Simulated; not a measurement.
# ZrTa2: a trial structure relaxed, part 3 of 4

Where does ZrTa2 go from the start given, cuprite type (Pn-3m, No. 224)?

DFT PBE, scalar-relativistic, plane waves, PAW.

## (4) The relaxation (candidate A)


input.yaml reads:

```yaml
crystal:
  lattice:
    - [5.6525012358, 0.0, 0.0]
    - [0.0, 5.6525012358, 0.0]
    - [0.0, 0.0, 5.6525012358]
  atoms:
    - { symbol: Zr, position: [0.0, 0.0, 0.0] }
    - { symbol: Zr, position: [0.5, 0.5, 0.5] }
    - { symbol: Ta, position: [0.25, 0.25, 0.25] }
    - { symbol: Ta, position: [0.25, 0.75, 0.75] }
    - { symbol: Ta, position: [0.75, 0.75, 0.25] }
    - { symbol: Ta, position: [0.75, 0.25, 0.75] }
basis:
  ecutwfc: 420
kpoints:
  mp_grid: { grid: [8, 8, 8] }
hamiltonian:
  xc: pbe
scf:
  occupations: { method: gaussian, width: 0.1 }
output:
  forces: true
  stress: true
  eigenvalues: true
relax:
  adjacent_minimum: "off"
  f_tol: 0.01
  max_steps: 80
  cell: { stress_tol: 0.05 }
```

On the command line:

```console
> dft run input.yaml --threads 1 --pin off --max-ram 2560MiB --backend cpu --events-out ev --progress --plain --runs-dir out
```

The program printed:

```text
Warning: RAYON_NUM_THREADS=1 ignored (pool sized by the plan → 1); use --threads N
Engine: dft, aarch64-unknown-linux-gnu
Pseudopotentials: kind: paw
Pseudopotential: Zr, paw, valence charge 12, recommended cutoff 420 eV (normal), Zr.paw
Pseudopotential: Ta, paw, valence charge 13, recommended cutoff 420 eV (normal), Ta.paw
Functional definition: PBE
  parameter kappa = 0.804
  parameter beta = 0.06672455060314922
  exchange = pbe_x(kappa = kappa, mu = beta*pi^2/3)
  correlation = pbe_c(beta = beta)
Crystal: 6 atoms, lattice volume = 180.602 Å³
Basis set: ecut = 420 eV, 3575 PW (Γ), exchange–correlation on 80×80×80 points (8 copies of the dense FFT grid, shifted against one another)
Bands: 46, of which v1, the nominal top of the filled ones, is band 38 counted from 1 (37 counted from 0)
Symmetry: 48 space group operations
Space group: Pn-3m (ITA 224), of the structure as read, at distance tolerance 5.7e-5 Å
k-points: 35 of 512
Non-local potential: Zr, projectors of the file, l = 0: 3, l = 1: 2, l = 2: 2, l = 3: 2
Non-local potential: Ta, projectors of the file, l = 0: 3, l = 1: 2, l = 2: 2, l = 3: 1
PAW form: soft (Blöchl's): semilocal exchange-correlation on the pseudo side does not see the compensation charge
PAW one-centre angular grid: Zr, 590 points (default); XC on 64 Gauss nodes
PAW one-centre angular grid: Ta, 590 points (default); XC on 64 Gauss nodes
Initial density: superposition of atomic densities (neutral atoms: chi_scale 0, normalization atom), corrected by the library's trained network
Initial wavefunctions: pseudopotential atomic-orbital guess
Functional: x = pbe(κ = 0.804, μ = 0.2195149727645171), c = pbe(β = 0.06672455060314922)
SCF iter   1: F=—  HF=-48077.316240 eV  |F-HF|=—  |Δ(HF+E_count)|=         —  Δρ=9.28e-3  dr2=3.41e-1  ethr=1.77e-3  ⟨swp⟩=5.8  Hψ=6432  notcnv=0
preconditioner: auto → Kerker (q_TF=auto, 2.362 Å⁻¹)  [metal: Δε(μ)=0.014 eV  Ē_g=2.473 eV  σ=0.100 eV  W_gap=0.08  n_scr=32 (ndim 8)  ℏωp=14.6 eV  f_vac=0.000  D(μ)=13.90/eV (n_scr^D=170)]
SCF iter   2: F=—  HF=-48077.257890 eV  |F-HF|=—  |Δ(HF+E_count)|=   5.83e-2  Δρ=3.68e-3  dr2=3.84e-2  ethr=4.49e-4  ⟨swp⟩=2.0  Hψ=2259  notcnv=0  defer=1
SCF iter   3: F=—  HF=-48077.251544 eV  |F-HF|=—  |Δ(HF+E_count)|=   6.35e-3  Δρ=1.11e-3  dr2=2.55e-3  ethr=5.05e-5  ⟨swp⟩=2.0  Hψ=1994  notcnv=0  defer=2
SCF iter   4: F=—  HF=-48077.251297 eV  |F-HF|=—  |Δ(HF+E_count)|=   2.47e-4  Δρ=2.48e-4  dr2=1.62e-4  ethr=3.36e-6  ⟨swp⟩=2.0  Hψ=2195  notcnv=0  defer=2
SCF iter   5: F=—  HF=-48077.251313 eV  |F-HF|=—  |Δ(HF+E_count)|=   1.59e-5  Δρ=6.40e-5  dr2=7.43e-6  ethr=2.13e-7  ⟨swp⟩=2.0  Hψ=2076  notcnv=0  defer=2
SCF iter   6: F=—  HF=-48077.251351 eV  |F-HF|=—  |Δ(HF+E_count)|=   3.80e-5  Δρ=1.85e-5  dr2=7.40e-7  ethr=9.78e-9  ⟨swp⟩=2.2  Hψ=2282  notcnv=0  defer=18
SCF iter   7: F=-48077.251352 eV  HF=-48077.251352 eV  |F-HF|=3.51e-9  |Δ(HF+E_count)|=   2.56e-7  Δρ=4.62e-6  dr2=5.16e-8  ethr=1.32e-10  ⟨swp⟩=9.5  Hψ=6496  notcnv=0
SCF 1 converged in 7 iterations: F = -48077.251352 eV  dr2 = 5.16e-8
relax step   1: F+E_penalty+E_count = -48077.25135157 eV  Δ(F+E_penalty+E_count) = +0.000e0 eV  max|allowed force component| = 7.710e-19 eV/Å  Δτ_max = 0.0000 Å  P = +0.095 GPa  Ω = 180.602 Å³  (7 SCF iters, dr2 threshold 1.00e-7 eV, accepted)
Crystal: 6 atoms, lattice volume = 180.986 Å³
Initial density: handed on by an earlier stage of this run
Initial wavefunctions: those handed on with the density
iter 1 solved again at ethr=3.36e-7 eV; its pass at ethr=3.10e-3 eV (dr2=2.56e-4 eV) is discarded
SCF iter   1: F=—  HF=-48077.251387 eV  |F-HF|=—  |Δ(HF+E_count)|=         —  Δρ=2.26e-4  dr2=2.84e-4  ethr=3.36e-7  ⟨swp⟩=3.2  Hψ=7174  notcnv=0
preconditioner: auto → Kerker (q_TF=auto, 2.361 Å⁻¹)  [metal: Δε(μ)=0.009 eV  Ē_g=2.400 eV  σ=0.100 eV  W_gap=0.05  n_scr=32 (ndim 8)  ℏωp=14.6 eV  f_vac=0.000  D(μ)=14.46/eV (n_scr^D=170)]
SCF iter   2: F=—  HF=-48077.251342 eV  |F-HF|=—  |Δ(HF+E_count)|=   4.50e-5  Δρ=9.73e-5  dr2=4.45e-5  ethr=3.36e-7  ⟨swp⟩=2.0  Hψ=1975  notcnv=0
SCF iter   3: F=—  HF=-48077.251368 eV  |F-HF|=—  |Δ(HF+E_count)|=   2.61e-5  Δρ=3.24e-5  dr2=3.45e-6  ethr=5.85e-8  ⟨swp⟩=2.0  Hψ=1982  notcnv=0
SCF iter   4: F=—  HF=-48077.251365 eV  |F-HF|=—  |Δ(HF+E_count)|=   2.30e-6  Δρ=6.67e-6  dr2=1.11e-7  ethr=4.54e-9  ⟨swp⟩=2.0  Hψ=2064  notcnv=0
iter 5 did not close the SCF: its close was put off for the readings that it lacked (scf_convergence_deferred on its scf_iter line)
SCF iter   5: F=-48077.251365 eV  HF=-48077.251365 eV  |F-HF|=2.47e-9  |Δ(HF+E_count)|=   2.62e-9  Δρ=1.76e-6  dr2=4.83e-9  ethr=1.46e-10  ⟨swp⟩=2.0  Hψ=2220  notcnv=0
SCF iter   6: F=-48077.251365 eV  HF=-48077.251365 eV  |F-HF|=9.46e-11  |Δ(HF+E_count)|=   2.88e-9  Δρ=3.09e-7  dr2=1.72e-10  ethr=6.36e-12  ⟨swp⟩=2.2  Hψ=5493  notcnv=0
SCF 2 converged in 6 iterations: F = -48077.251365 eV  dr2 = 1.72e-10
relax step   2: F+E_penalty+E_count = -48077.25136545 eV  Δ(F+E_penalty+E_count) = -1.387e-5 eV  max|allowed force component| = 1.850e-17 eV/Å  Δτ_max = 0.0000 Å  P = -0.023 GPa  Ω = 180.986 Å³  energy of the carried Pulay correction = -7.219e-5 eV  (6 SCF iters, dr2 threshold 2.25e-8 eV, accepted)
Initial wavefunctions: pseudopotential atomic-orbital guess (no wavefunctions were taken with the density)
iter 1 solved again at ethr=3.59e-7 eV; its pass at ethr=3.10e-3 eV (dr2=2.73e-4 eV) is discarded
SCF iter   1: F=—  HF=-48077.251403 eV  |F-HF|=—  |Δ(HF+E_count)|=         —  Δρ=3.05e-6  dr2=3.39e-9  ethr=3.59e-7  ⟨swp⟩=3.5  Hψ=10666  notcnv=0
eigensolver tolerance schedule: the retry pair's looser diagonalisation over-reported the residual by 80349.21 of it (diagonalisation noise at an unbounded share of the residual, at the tolerance the schedule requests for it); recorded, not acted on — ethr = c·dr2/N_el stays at c = 1.0e-1
preconditioner: auto → Kerker (q_TF=auto, 2.361 Å⁻¹)  [metal: Δε(μ)=0.009 eV  Ē_g=2.402 eV  σ=0.100 eV  W_gap=0.05  n_scr=32 (ndim 8)  ℏωp=14.6 eV  f_vac=0.000  D(μ)=14.45/eV (n_scr^D=170)]
SCF iter   2: F=—  HF=-48077.251437 eV  |F-HF|=—  |Δ(HF+E_count)|=   3.42e-5  Δρ=1.53e-6  dr2=1.01e-9  ethr=4.47e-12  ⟨swp⟩=4.3  Hψ=4507  notcnv=0
SCF iter   3: F=—  HF=-48077.251437 eV  |F-HF|=—  |Δ(HF+E_count)|=   1.56e-9  Δρ=7.65e-7  dr2=2.48e-10  ethr=1.33e-12  ⟨swp⟩=2.3  Hψ=2753  notcnv=0
iter 4 did not close the SCF: its close was put off for the readings that it lacked (scf_convergence_deferred on its scf_iter line)
SCF iter   4: F=-48077.251437 eV  HF=-48077.251437 eV  |F-HF|=0.00e0  |Δ(HF+E_count)|=  5.17e-10  Δρ=7.15e-8  dr2=1.22e-11  ethr=1.00e-12  ⟨swp⟩=1.6  Hψ=2195  notcnv=0
iter 5 did not close the SCF: its close was put off for the readings that it lacked (scf_convergence_deferred on its scf_iter line)
SCF iter   5: F=-48077.251437 eV  HF=-48077.251437 eV  |F-HF|=2.91e-11  |Δ(HF+E_count)|=  2.18e-11  Δρ=2.84e-8  dr2=2.53e-12  ethr=1.00e-12  ⟨swp⟩=1.0  Hψ=1610  notcnv=0
iter 6 did not close the SCF: its close was put off for the readings that it lacked (scf_convergence_deferred on its scf_iter line)
SCF iter   6: F=-48077.251437 eV  HF=-48077.251437 eV  |F-HF|=2.18e-11  |Δ(HF+E_count)|=  2.18e-11  Δρ=9.59e-9  dr2=2.06e-13  ethr=1.00e-12  ⟨swp⟩=1.0  Hψ=1610  notcnv=0
iter 7 did not close the SCF: its close was put off for the readings that it lacked (scf_convergence_deferred on its scf_iter line)
SCF iter   7: F=-48077.251437 eV  HF=-48077.251437 eV  |F-HF|=1.46e-11  |Δ(HF+E_count)|=  7.28e-12  Δρ=2.03e-9  dr2=5.00e-15  ethr=1.00e-12  ⟨swp⟩=1.0  Hψ=1610  notcnv=0
SCF iter   8: F=-48077.251437 eV  HF=-48077.251437 eV  |F-HF|=2.18e-11  |Δ(HF+E_count)|=  7.28e-12  Δρ=4.56e-10  dr2=2.37e-16  ethr=1.00e-12  ⟨swp⟩=1.9  Hψ=3575  notcnv=0
SCF 3 converged in 8 iterations: F = -48077.251437 eV  dr2 = 2.37e-16
relax step   3: F+E_penalty+E_count = -48077.25143688 eV  Δ(F+E_penalty+E_count) = -7.144e-5 eV  max|allowed force component| = 1.503e-17 eV/Å  Δτ_max = 0.0000 Å  P = -0.023 GPa  Ω = 180.986 Å³  stress off target by 2.25e-2 GPa  SCF on the basis re-selected at this cell (its energy is not comparable with the rows above)  (8 SCF iters)
basis re-selected at this cell: Δ(F+E_penalty+E_count) = -7.144e-5 eV, ΔP = +0.000 GPa vs the last step (what re-selecting the basis moved, of the pressure what is left beyond the Pulay correction that the steps carried, after the strain that the cell walked since its last selection, with what the two solves' SCF thresholds leave and, on support functions, any second-order correction that the steps lacked; it is no measure of the basis error at this ecutwfc). This SCF's stress stands 2.25e-2 GPa from its target on what of the cell is left free (relax.cell.stress_tol is 5.00e-2 GPa) and its largest allowed force component is 1.50e-17 eV/Å (relax.f_tol is 1.00e-2 eV/Å): within both
SCF converged after 8 iterations
Free energy (F): -48077.251437 eV
Harris-Foulkes:  -48077.251437 eV  (|F-HF|=2.18e-11)
Internal energy: -48077.179191 eV  (E = F + TS)
E sigma→0 (E₀):  -48077.215314 eV
Entropy (-TS):   -0.072246 eV (-12.041 meV/atom)
Fermi energy:    9.926481 eV
--- Per-component energies (eV) ---
  E_band       = -1182.069899
  E_kinetic    = 2126.931493
  E_local      = -5930.294728  (includes V_loc(G=0)·N_el)
  E_nonlocal   = 229.685159
  E_hartree    = 2092.345292
  E_xc         = -1184.274763
  E_vxc        = -1181.197256  (∫ρ·V_xc dr)
  E_paw        = -39495.572169  (= ΣΔE_a)
  E_vpaw       = -611.885795  (= ΣTr[D̂ρ^β])
  E_aug_tail   = 0.000645  (compensation charges beyond the density's cutoff)
  E_ewald      = -5916.000120
  E_smearing   = -0.072246  (= −TS)
  E_closure    = 0.000000  (closes the sum)
  Σ components = -48077.251437   (vs F -48077.251437, Δ=0.00e0)
--- Forces (eV/Å), atoms counted from 1 ---
  atom   1  Zr     0.00000000     0.00000000    -0.00000000
  atom   2  Zr    -0.00000000    -0.00000000     0.00000000
  atom   3  Ta    -0.00000000     0.00000000     0.00000000
  atom   4  Ta     0.00000000     0.00000000     0.00000000
  atom   5  Ta    -0.00000000    -0.00000000    -0.00000000
  atom   6  Ta    -0.00000000    -0.00000000     0.00000000
  max |Σ_I F_I| component: 4.63e-18 eV/Å
--- Stress (GPa, compression-positive) ---
       -0.022510       0.000000      -0.000000
        0.000000      -0.022510       0.000000
       -0.000000       0.000000      -0.022510
  P = ⅓ Tr σ = -0.0225 GPa (-0.225 kbar)
--- Band table (eV; the first three rows and the last of 35) ---
  k-point 0: bands = ["-58.5997", "-58.5970", "-58.5970", "-58.5970", "-37.6402", "-37.5911", "-25.2000", "-25.2000", "-25.2000", "-25.1816", "-25.1816", "-25.1586", "-25.1586", "-25.1586", "-25.1375", "-25.1375", "-25.1375", "-24.9230", "-16.0042", "-16.0042", "-16.0042", "-15.6213", "-15.6213", "-15.6213", "4.7515", "7.2519", "7.2519", "7.2669", "7.2669", "7.2669", "9.0326", "9.0326", "9.3427", "9.3427", "9.3427", "9.4168", "10.1610", "10.1610", "10.3693", "10.3693", "10.3693", "11.1039", "11.1039", "11.1039", "11.4653", "11.8296"]
  k-point 1: bands = ["-58.5996", "-58.5971", "-58.5970", "-58.5970", "-37.6384", "-37.5929", "-25.1986", "-25.1986", "-25.1928", "-25.1807", "-25.1806", "-25.1595", "-25.1586", "-25.1586", "-25.1390", "-25.1390", "-25.1361", "-24.9331", "-16.0017", "-16.0017", "-15.9895", "-15.6358", "-15.6238", "-15.6238", "4.8491", "7.2925", "7.3085", "7.3126", "7.3378", "7.3378", "8.6808", "8.8911", "9.2790", "9.2790", "9.3106", "9.3484", "10.0892", "10.1924", "10.2617", "10.3780", "10.3780", "10.9269", "10.9269", "11.1396", "11.6840", "11.7379"]
  k-point 2: bands = ["-58.5993", "-58.5974", "-58.5970", "-58.5970", "-37.6331", "-37.5983", "-25.1951", "-25.1951", "-25.1782", "-25.1779", "-25.1773", "-25.1620", "-25.1582", "-25.1582", "-25.1431", "-25.1431", "-25.1271", "-24.9618", "-15.9954", "-15.9954", "-15.9478", "-15.6770", "-15.6301", "-15.6301", "5.1379", "7.3699", "7.4133", "7.4829", "7.5427", "7.5427", "8.0021", "8.5709", "9.0847", "9.0847", "9.1643", "9.2122", "9.9271", "9.9815", "10.2856", "10.3767", "10.3767", "10.6593", "10.6593", "11.0656", "11.4643", "11.4643"]
  k-point 34: bands = ["-58.5988", "-58.5973", "-58.5973", "-58.5973", "-37.6404", "-37.5909", "-25.2136", "-25.2136", "-25.2136", "-25.1533", "-25.1533", "-25.1511", "-25.1511", "-25.1511", "-25.1503", "-25.1503", "-25.1503", "-24.9245", "-16.0019", "-16.0019", "-16.0019", "-15.6239", "-15.6239", "-15.6239", "7.4479", "7.4479", "7.4479", "7.5499", "7.5499", "7.8076", "8.0359", "8.0359", "8.0359", "9.1085", "9.1085", "9.1085", "9.9859", "10.0112", "10.0112", "10.0112", "10.5998", "10.5998", "10.5998", "11.1991", "11.1991", "11.1991"]
--- Relaxed structure (2 steps of the walk, 2 accepted, 1 SCFs on fresh bases) ---
  F+E_penalty+E_count = -48077.25143688 eV   max|allowed force component| = 1.503e-17 eV/Å   (the final SCF, on the basis selected at the relaxed cell)
  cell:  # Å, volume = 180.9856 Å³
    - [5.656502455823758, 1.6049416203226965e-35, 3.209883240645393e-35]
    - [0.0, 5.656502455823758, 8.024708101613482e-36]
    - [3.209883240645393e-35, 8.024708101613482e-36, 5.656502455823758]
  atoms:
    - { symbol: Zr, position: [2.064442367069154e-35, -1.6562861397689484e-36, -1.6747714761502984e-36] }
    - { symbol: Zr, position: [0.49999999999999994, 0.49999999999999994, 0.49999999999999994] }
    - { symbol: Ta, position: [0.24999999999999997, 0.24999999999999997, 0.24999999999999997] }
    - { symbol: Ta, position: [0.24999999999999997, 0.7499999999999999, 0.7499999999999999] }
    - { symbol: Ta, position: [0.7499999999999999, 0.7499999999999999, 0.24999999999999997] }
    - { symbol: Ta, position: [0.7499999999999999, 0.24999999999999997, 0.7499999999999999] }
```

It took 63 s on 1 thread of Arm Neoverse V1, shared host; peak memory 0.54 GiB.

Step by step:

```csv
step,energy from step 1 (eV/cell),largest force component (eV/Å),pressure (GPa),volume (Å³)
1,0.0000,0.0000,0.09,180.60
2,0.0000,0.0000,-0.02,180.99
3,-0.0001,0.0000,-0.02,180.99
```

Step 1 is the start. Step 3 repeats the geometry before it on a plane-wave basis chosen anew for that cell, so its energy need not be comparable with the rows above.

|  | before | after | change |
| --- | --- | --- | --- |
| a (Å) | 5.653 | 5.657 | +0.1 % |
| b (Å) | 5.653 | 5.657 | +0.1 % |
| c (Å) | 5.653 | 5.657 | +0.1 % |
| volume (Å³/atom) | 30.10 | 30.16 | +0.2 % |
| shortest distance (Å) | 2.448 | 2.449 | +0.1 % |
| space group (0.01 Å) | Pn-3m | Pn-3m | same |

The run keeps the 48 symmetry operations of the start, so it could not have lowered the symmetry.

## (5) Stability test: the unmoved cell on a coarse mesh (candidate A)

input.yaml: that of step 4 with these lines changed.

```diff
@@ -2,5 +2,5 @@
   lattice:
-    - [5.6525012358, 0.0, 0.0]
-    - [0.0, 5.6525012358, 0.0]
-    - [0.0, 0.0, 5.6525012358]
+    - [5.6565024558, 0.0, 0.0]
+    - [0.0, 5.6565024558, 0.0]
+    - [0.0, 0.0, 5.6565024558]
   atoms:
@@ -15,3 +15,3 @@
 kpoints:
-  mp_grid: { grid: [8, 8, 8] }
+  mp_grid: { grid: [4, 4, 4] }
 hamiltonian:
@@ -24,6 +24 @@
   eigenvalues: true
-relax:
-  adjacent_minimum: "off"
-  f_tol: 0.01
-  max_steps: 80
-  cell: { stress_tol: 0.05 }
```

On the command line:

```console
> dft run input.yaml --threads 1 --pin off --max-ram 2560MiB --backend cpu --events-out ev --progress --plain --runs-dir out
```

The program printed, shortened:

```text
[...]
SCF converged after 7 iterations
Free energy (F): -48077.209821 eV
[...]
E sigma→0 (E₀):  -48077.159273 eV
Entropy (-TS):   -0.101096 eV (-16.849 meV/atom)
Fermi energy:    9.914658 eV
[...]
--- Forces (eV/Å), atoms counted from 1 ---
  atom   1  Zr    -0.00000000    -0.00000000     0.00000000
  atom   2  Zr    -0.00000000    -0.00000000    -0.00000000
  atom   3  Ta     0.00000000    -0.00000000     0.00000000
  atom   4  Ta     0.00000000    -0.00000000    -0.00000000
  atom   5  Ta     0.00000000     0.00000000     0.00000000
  atom   6  Ta     0.00000000    -0.00000000     0.00000000
[...]
--- Stress (GPa, compression-positive) ---
        0.163312       0.000000       0.000000
        0.000000       0.163312      -0.000000
        0.000000       0.000000       0.163312
  P = ⅓ Tr σ = 0.1633 GPa (1.633 kbar)
--- Band table (eV; the first three rows and the last of 10) ---
[...]
```

Wall time 6 s (1 thread of Arm Neoverse V1, shared host); peak memory 0.42 GiB.

(Continued in part 4 of 4.)
